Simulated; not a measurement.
# CH4BNS: molecular dynamics, part 2 of 2

Purpose: to follow the molecule's vibrations and see whether its bonds hold. The start is relaxed first. Runs: 150 steps of 0.5 fs under a Langevin thermostat at 500 K; 150 steps of 0.25 fs under a Nosé-Hoover thermostat at 300 K. SMILES of the start: C=NBS.

RKS PBE-D4/def2-SVP. The steps go on from the part before.

## Step 7: Run 2

150 steps of 0.25 fs under a Nosé-Hoover thermostat at 300 K, starting from the last frame of an earlier run, with new velocities. H is given a mass of 2.014 u.

Input file input.yaml:

```yaml
crystal:
  periodic: [false, false, false]
  atoms:
    - { symbol: C, position_ang: [0.2023, 1.176814, -1.151986] }
    - { symbol: "N", position_ang: [0.360552, 0.216257, -0.372378] }
    - { symbol: B, position_ang: [0.57769, -0.747431, 0.532894] }
    - { symbol: S, position_ang: [-0.618909, -1.615947, 1.654628] }
    - { symbol: H, position_ang: [0.35684, 2.212178, -0.918887] }
    - { symbol: H, position_ang: [-0.027798, 1.0472, -2.276187] }
    - { symbol: H, position_ang: [1.720509, -1.168797, 0.748824] }
    - { symbol: H, position_ang: [-1.750301, -1.170645, 1.080872] }
basis:
  gaussian: { orbitals: def2-SVP }
hamiltonian:
  xc: pbe
  dispersion: d4
md:
  timestep: 0.25
  n_steps: 150
  ensemble: nvt_nose_hoover
  temperature: 300.0
  initial_velocities: maxwell_boltzmann
  seed: 863142
  masses: [{ species: H, mass: 2.014 }]
scf:
  lower_state_search: "off"
```

On the command line:

```
> dft run input.yaml --threads 1 --pin off --max-ram 2048MiB --backend cpu --events-out ev --progress --plain --runs-dir out
```

The program printed (excerpt; [...] marks lines left out):

```text
Warning: RAYON_NUM_THREADS=1 ignored (pool sized by the plan → 1); use --threads N
[...]
Functional definition: PBE
[...]
921 factors; their error is unknown
[...]
mean field -14089.63906200 eV, -517.7846852281 hartree, gradient 2.1e-6 eV, S^2 0.000000; 0 other end points of the search recorded, 0 dependent functions left out
[...]
reference -14089.63909322 eV, -517.7846863754 hartree; 19, 19 occupied and 61, 61 virtual orbitals, 921 factors
md step     0: t =     0.00 fs  T =   300.0 K  F+E_penalty+E_count = -14089.77922468 eV  E_kin = 0.232668 eV  conserved = -14089.54655668 eV  (18 SCF iters)
[...]
md step    18: t =     4.50 fs  T =   380.6 K  F+E_penalty+E_count = -14089.84177288 eV  E_kin = 0.295168 eV  conserved = -14089.54662821 eV  (22 SCF iters)
[...]
md step    36: t =     9.00 fs  T =   311.4 K  F+E_penalty+E_count = -14089.78828500 eV  E_kin = 0.241548 eV  conserved = -14089.54653766 eV  (22 SCF iters)
[...]
md step    54: t =    13.50 fs  T =   314.5 K  F+E_penalty+E_count = -14089.79108258 eV  E_kin = 0.243918 eV  conserved = -14089.54669652 eV  (23 SCF iters)
[...]
md step    72: t =    18.00 fs  T =   273.4 K  F+E_penalty+E_count = -14089.75926115 eV  E_kin = 0.212002 eV  conserved = -14089.54657386 eV  (23 SCF iters)
md step    73: t =    18.25 fs  T =   281.5 K  F+E_penalty+E_count = -14089.76563080 eV  E_kin = 0.218348 eV  conserved = -14089.54658888 eV  (23 SCF iters)
md step    74: t =    18.50 fs  T =   289.8 K  F+E_penalty+E_count = -14089.77206438 eV  E_kin = 0.224759 eV  conserved = -14089.54660293 eV  (23 SCF iters)
```

## Step 8: The output, continued: dynamics from the last frame of an earlier run

The log, continued (excerpt; [...] marks lines left out):

```text
md step    75: t =    18.75 fs  T =   297.9 K  F+E_penalty+E_count = -14089.77833464 eV  E_kin = 0.231007 eV  conserved = -14089.54661536 eV  (23 SCF iters)
[...]
md step    94: t =    23.50 fs  T =   236.0 K  F+E_penalty+E_count = -14089.73058254 eV  E_kin = 0.183071 eV  conserved = -14089.54658974 eV  (23 SCF iters)
[...]
md step   113: t =    28.25 fs  T =   243.3 K  F+E_penalty+E_count = -14089.73634280 eV  E_kin = 0.188714 eV  conserved = -14089.54669659 eV  (22 SCF iters)
[...]
md step   132: t =    33.00 fs  T =   243.2 K  F+E_penalty+E_count = -14089.73599388 eV  E_kin = 0.188646 eV  conserved = -14089.54661536 eV  (23 SCF iters)
[...]
md step   149: t =    37.25 fs  T =   203.1 K  F+E_penalty+E_count = -14089.70454682 eV  E_kin = 0.157549 eV  conserved = -14089.54660792 eV  (23 SCF iters)
[...]
Total energy: -14089.69770612 eV, -517.7868403599 hartree
Atom 0 at     0.278643     1.130500    -1.255528 Å, force     0.316219     1.193041     0.574532 eV/Å
Atom 1 at     0.237602     0.369605    -0.252041 Å, force     0.521880    -0.843681     0.600340 eV/Å
Atom 2 at     0.508189    -0.745473     0.576086 Å, force     0.650045     1.302414    -1.233109 eV/Å
Atom 3 at    -0.598003    -1.675750     1.617973 Å, force    -0.167832    -0.524302     0.546230 eV/Å
Atom 4 at     0.375052     2.297884    -1.127356 Å, force    -0.261839    -1.554714    -0.279480 eV/Å
Atom 5 at     0.334170     0.722075    -2.292790 Å, force    -0.252390     0.179764    -0.066900 eV/Å
Atom 6 at     1.701784    -1.090146     0.592901 Å, force    -0.489172     0.058653     0.057517 eV/Å
Atom 7 at    -1.671706    -0.858708     1.594099 Å, force    -0.316910     0.188824    -0.199130 eV/Å
Dipole moment:    -0.136346     0.352101    -0.329004 e Å
Checks for a lower state left out: stability, starts, cluster_reference, orbital_swaps, neighbouring_geometries, increment
```

Wall time 3.3 min (1 thread of Intel Xeon at 2.70GHz, shared host); peak memory 0.11 GiB.

## Step 9: Frames and traces

The trajectory, every 6 steps (energies from step 0):

| time (fs) | T (K) | potential energy change (meV/atom) | conserved energy change (meV/atom) |
| --- | --- | --- | --- |
| 0.0 | 300 | 0.0 | 0.00 |
| 1.5 | 268 | 3.1 | 0.01 |
| 3.0 | 307 | -0.7 | 0.00 |
| 4.5 | 381 | -7.8 | -0.01 |
| 6.0 | 427 | -12.3 | -0.02 |
| 7.5 | 398 | -9.6 | -0.02 |
| 9.0 | 311 | -1.1 | 0.00 |
| 10.5 | 266 | 3.3 | 0.01 |
| 12.0 | 299 | 0.1 | -0.01 |
| 13.5 | 315 | -1.5 | -0.02 |
| 15.0 | 272 | 2.7 | 0.00 |
| 16.5 | 243 | 5.4 | 0.01 |
| 18.0 | 273 | 2.5 | 0.00 |
| 19.5 | 318 | -1.9 | -0.01 |
| 21.0 | 328 | -2.9 | -0.01 |
| 22.5 | 286 | 1.2 | -0.01 |
| 24.0 | 211 | 8.5 | 0.00 |
| 25.5 | 175 | 12.1 | 0.01 |
| 27.0 | 212 | 8.4 | -0.01 |
| 28.5 | 245 | 5.2 | -0.02 |
| 30.0 | 226 | 7.0 | 0.00 |
| 31.5 | 217 | 8.0 | 0.00 |
| 33.0 | 243 | 5.4 | -0.01 |
| 34.5 | 259 | 3.9 | -0.01 |
| 36.0 | 240 | 5.7 | -0.01 |
| 37.5 | 194 | 10.2 | -0.01 |

time (fs), T (K) and a bar:
```
      0.0        300 ###############
      1.8        270 ###########
      3.2        318 #################
      5.0        402 ###########################
      6.5        427 ##############################
      8.2        357 #####################
      9.8        277 ############
     11.5        284 #############
     13.0        317 #################
     14.8        280 ############
     16.2        244 ########
     18.0        273 ###########
     19.5        318 #################
     21.2        325 ##################
     22.8        274 ###########
     24.5        191 #
     26.0        181 
     27.8        235 #######
     29.2        240 #######
     31.0        215 ####
     32.5        233 ######
     34.2        259 ##########
     35.8        245 ########
     37.5        194 ##
```

## Step 10: Snapshots as a file

Extended XYZ, with forces in eV/Å:

```xyz
8
time_fs=4.8 T=392 dE=-0.0713
C     0.230    1.173   -1.171   -0.323    0.907   -2.347
N     0.326    0.244   -0.359    0.138   -0.917    0.950
B     0.565   -0.762    0.545    0.260   -0.136    0.299
S    -0.613   -1.628    1.656   -0.135    0.284   -0.484
H     0.357    2.265   -0.933   -0.059   -0.281    0.260
H     0.024    0.995   -2.307    0.178    0.073    1.249
H     1.722   -1.137    0.701   -0.131    0.102   -0.101
H    -1.755   -1.104    1.108    0.072   -0.032    0.174
8
time_fs=9.5 T=287 dE=0.0102
C     0.252    1.181   -1.222    0.192    0.400    3.410
N     0.293    0.262   -0.336    0.369    0.142   -0.290
B     0.557   -0.780    0.564   -0.296    1.169   -0.846
S    -0.608   -1.638    1.654   -0.631    0.206   -0.287
H     0.354    2.300   -0.920   -0.103   -1.236   -0.444
H     0.089    0.944   -2.241   -0.285   -0.271   -1.928
H     1.714   -1.095    0.642    0.349   -0.187    0.110
H    -1.754   -1.040    1.152    0.404   -0.224    0.276
8
time_fs=14.0 T=304 dE=-0.0040
C     0.274    1.191   -1.229   -0.561   -2.824    1.228
N     0.268    0.279   -0.316    0.594    0.523   -0.697
B     0.546   -0.778    0.568    0.123    1.253   -1.051
S    -0.606   -1.647    1.651   -0.153   -0.134    0.053
H     0.343    2.237   -0.941    0.116    0.855   -0.068
H     0.133    0.882   -2.304    0.090    0.444    0.324
H     1.731   -1.071    0.596   -0.096   -0.138    0.176
H    -1.720   -0.998    1.218   -0.113    0.021    0.035
8
time_fs=18.8 T=298 dE=0.0009
C     0.289    1.161   -1.215   -0.712   -0.640   -1.550
N     0.249    0.303   -0.303    0.600   -0.704    0.453
B     0.536   -0.752    0.553    0.405    0.353   -0.352
S    -0.606   -1.656    1.647    0.348   -0.075   -0.072
H     0.341    2.237   -0.976    0.116    0.360   -0.127
H     0.184    0.856   -2.353    0.161    0.548    1.538
H     1.739   -1.059    0.566   -0.494   -0.009    0.171
H    -1.696   -0.951    1.292   -0.425    0.166   -0.061
8
time_fs=23.5 T=236 dE=0.0486
C     0.291    1.120   -1.222   -0.258    3.195    0.323
N     0.240    0.318   -0.285    0.322   -0.610    0.389
B     0.533   -0.721    0.532   -0.109   -1.029    0.933
S    -0.603   -1.666    1.643   -0.050    0.611   -0.482
H     0.351    2.270   -1.022   -0.008   -1.233   -0.199
H     0.250    0.877   -2.271   -0.131   -0.579   -1.199
H     1.703   -1.050    0.553    0.054   -0.079    0.135
H    -1.708   -0.893    1.363    0.179   -0.276    0.101
8
time_fs=28.0 T=240 dE=0.0455
C     0.289    1.126   -1.227   -0.184    0.372    0.350
N     0.236    0.325   -0.264    0.149    1.051   -1.119
B     0.529   -0.708    0.528   -0.444   -1.634    1.480
S    -0.601   -1.672    1.637   -0.205    0.712   -0.431
H     0.360    2.208   -1.081    0.001    0.688    0.309
H     0.302    0.851   -2.280   -0.200   -0.612   -0.767
H     1.673   -1.050    0.555    0.553   -0.192    0.117
H    -1.707   -0.861    1.438    0.330   -0.387    0.061
8
time_fs=32.8 T=238 dE=0.0472
C     0.283    1.138   -1.229    0.080   -1.464   -1.727
N     0.234    0.345   -0.255    0.330    0.328   -0.352
B     0.518   -0.724    0.550    0.106   -0.348    0.252
S    -0.600   -1.674    1.627    0.132   -0.036    0.047
H     0.371    2.210   -1.115   -0.041    1.071    0.248
H     0.334    0.770   -2.353   -0.320    0.409    1.562
H     1.688   -1.068    0.569   -0.036   -0.043    0.087
H    -1.678   -0.863    1.522   -0.250    0.084   -0.117
8
time_fs=37.5 T=194 dE=0.0815
C     0.279    1.131   -1.256    0.316    1.193    0.575
N     0.238    0.370   -0.252    0.522   -0.844    0.600
B     0.508   -0.746    0.576    0.650    1.302   -1.233
S    -0.598   -1.676    1.618   -0.168   -0.524    0.546
H     0.375    2.298   -1.127   -0.262   -1.555   -0.280
H     0.334    0.722   -2.293   -0.252    0.180   -0.067
H     1.702   -1.090    0.593   -0.489    0.059    0.058
H    -1.672   -0.859    1.594   -0.317    0.189   -0.199
```

Reading of run 2. Against a set 300 K the second half averages 245 K with a spread of 43 K; 5 meV/atom has gone into potential energy, and a thermostat that acts over some 100 fs has not made it up in 38 fs. The conserved energy strays from its start by at most 0.02 meV/atom, under 0.1 % of the mean kinetic energy, which is good for a step of 0.25 fs. The bonds all hold.

## Step 11: What came out

This closing draws on all 2 parts.

| quantity | value |
| --- | --- |
| relaxation of the start | 8 moves, 0.115 eV lower |
| run 1: length | 150 steps of 0.5 fs |
| run 1: temperature, first and last step | 438 and 480 K |
| run 1: temperature, second half | mean 424 K, from 289 to 576 K |
| run 1: potential energy, second half | +28 meV/atom from this run's first step |
| run 1: bonds formed or broken | 0 |
| run 2: length | 150 steps of 0.25 fs |
| run 2: temperature, first and last step | 300 and 194 K |
| run 2: temperature, second half | mean 245 K, from 175 to 330 K |
| run 2: potential energy, second half | +5 meV/atom from this run's first step |
| run 2: largest change of the conserved energy | 0.02 meV/atom |
| run 2: bonds formed or broken | 0 |

What this shows: Mean temperatures of the second halves: 424 K, 245 K. No bond formed or broke in any run. A run of 38 fs with 8 atoms shows the motion but fixes no equilibrium value. The nuclei move classically, without zero-point motion, which matters most for hydrogen.
